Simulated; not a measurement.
# K8CdTa7O24: the cost of one run

All numbers are computed with an electronic-structure code (PAW, plane waves).

### Step 1. The starting cell

40 atoms (8 K, 1 Cd, 7 Ta, 24 O); a = 7.971 Å, b = 7.971 Å, c = 7.971 Å, α = 90.00°, β = 90.00°, γ = 90.00°. All atoms were shaken off their sites by about 0.02 Å along each axis. Defect site 1: (0.250, 0.250, 0.250).

Plan of the steps: (2) PBEsol relaxation at the single k point (¼, ¼, ¼), on 1 × NVIDIA H100 80GB HBM3 with 2 threads of AMD EPYC 7R13; (3) HSE06 single point at the single k point (¼, ¼, ¼), on 1 × NVIDIA H100 80GB HBM3 with 2 threads of AMD EPYC 7R13; (4) r²SCAN single point at the single k point (¼, ¼, ¼), on 2 threads of AMD EPYC 7R13.

### Step 2. Relaxing the atoms with PBEsol

The input, in.yaml:

```yaml
crystal:
  lattice:
    - [7.970878, 0.000000, 0.000000]
    - [0.000000, 7.970878, 0.000000]
    - [0.000000, 0.000000, 7.970878]
  atoms:
    - { symbol: K, position: [0.998971, 0.000587, 0.995760] }
    - { symbol: K, position: [0.000655, 0.001848, 0.504912] }
    - { symbol: K, position: [0.999511, 0.500124, 0.001375] }
    - { symbol: K, position: [0.003062, 0.499512, 0.498698] }
    - { symbol: K, position: [0.500936, 0.001508, 0.999345] }
    - { symbol: K, position: [0.499601, 0.000992, 0.500699] }
    - { symbol: K, position: [0.500177, 0.499478, 0.002311] }
    - { symbol: K, position: [0.502790, 0.497556, 0.492306] }
    - { symbol: Cd, position: [0.248824, 0.249104, 0.249116] }
    - { symbol: Ta, position: [0.253011, 0.248298, 0.751521] }
    - { symbol: Ta, position: [0.252869, 0.744406, 0.248202] }
    - { symbol: Ta, position: [0.253571, 0.750547, 0.745877] }
    - { symbol: Ta, position: [0.745339, 0.246045, 0.252973] }
    - { symbol: Ta, position: [0.749067, 0.250336, 0.749723] }
    - { symbol: Ta, position: [0.749724, 0.751007, 0.248308] }
    - { symbol: Ta, position: [0.750167, 0.748437, 0.748323] }
    - { symbol: O, position: [0.255079, 0.243840, 0.000012] }
    - { symbol: O, position: [0.257412, 0.249468, 0.498805] }
    - { symbol: O, position: [0.248619, 0.746810, 0.998384] }
    - { symbol: O, position: [0.248618, 0.747224, 0.503366] }
    - { symbol: O, position: [0.748928, 0.246917, 0.002085] }
    - { symbol: O, position: [0.747620, 0.248817, 0.496096] }
    - { symbol: O, position: [0.750308, 0.749083, 0.997277] }
    - { symbol: O, position: [0.749071, 0.749608, 0.499896] }
    - { symbol: O, position: [0.999960, 0.250830, 0.249753] }
    - { symbol: O, position: [0.005135, 0.253140, 0.748034] }
    - { symbol: O, position: [0.000418, 0.754695, 0.248583] }
    - { symbol: O, position: [0.998816, 0.751301, 0.745093] }
    - { symbol: O, position: [0.503047, 0.253191, 0.249064] }
    - { symbol: O, position: [0.502555, 0.249478, 0.752062] }
    - { symbol: O, position: [0.496041, 0.753168, 0.254979] }
    - { symbol: O, position: [0.502487, 0.751413, 0.750561] }
    - { symbol: O, position: [0.252335, 0.999092, 0.251391] }
    - { symbol: O, position: [0.249456, 0.000611, 0.750466] }
    - { symbol: O, position: [0.250386, 0.499808, 0.250915] }
    - { symbol: O, position: [0.251107, 0.503441, 0.747110] }
    - { symbol: O, position: [0.746264, 0.999443, 0.246232] }
    - { symbol: O, position: [0.750799, 0.002242, 0.755448] }
    - { symbol: O, position: [0.755436, 0.501492, 0.253994] }
    - { symbol: O, position: [0.752614, 0.499372, 0.749213] }
  symmetry: { detect: false }
kpoints:
  mp_grid: { grid: [1, 1, 1], shift: [0.25, 0.25, 0.25] }
hamiltonian:
  xc: pbesol
total_charge: -1
scf:
  occupations: { method: fermi_dirac, width: 0.01 }
relax:
  f_tol: 0.03
  max_steps: 80
  escape_saddle: false
  adjacent_minimum: "off"
output:
  forces: true
  eigenvalues: true
  populations: true
  charged_corrections: { epsilon: 200 }
  write_density: true
  write_potential: true
  elf: true
  volumetric_format: npy
```

Started as:

```
dft run in.yaml --threads 2 --pin off --max-ram 20900MiB --runs-dir r --events-out ev --progress --plain --backend cuda --devices 0, --max-vram 18GiB
```

Q: Estimate wall time and peak memory on 1 × NVIDIA H100 80GB HBM3 with 2 threads of AMD EPYC 7R13, shared host.

About 19 s, with a peak of 1.4 GiB on the host.
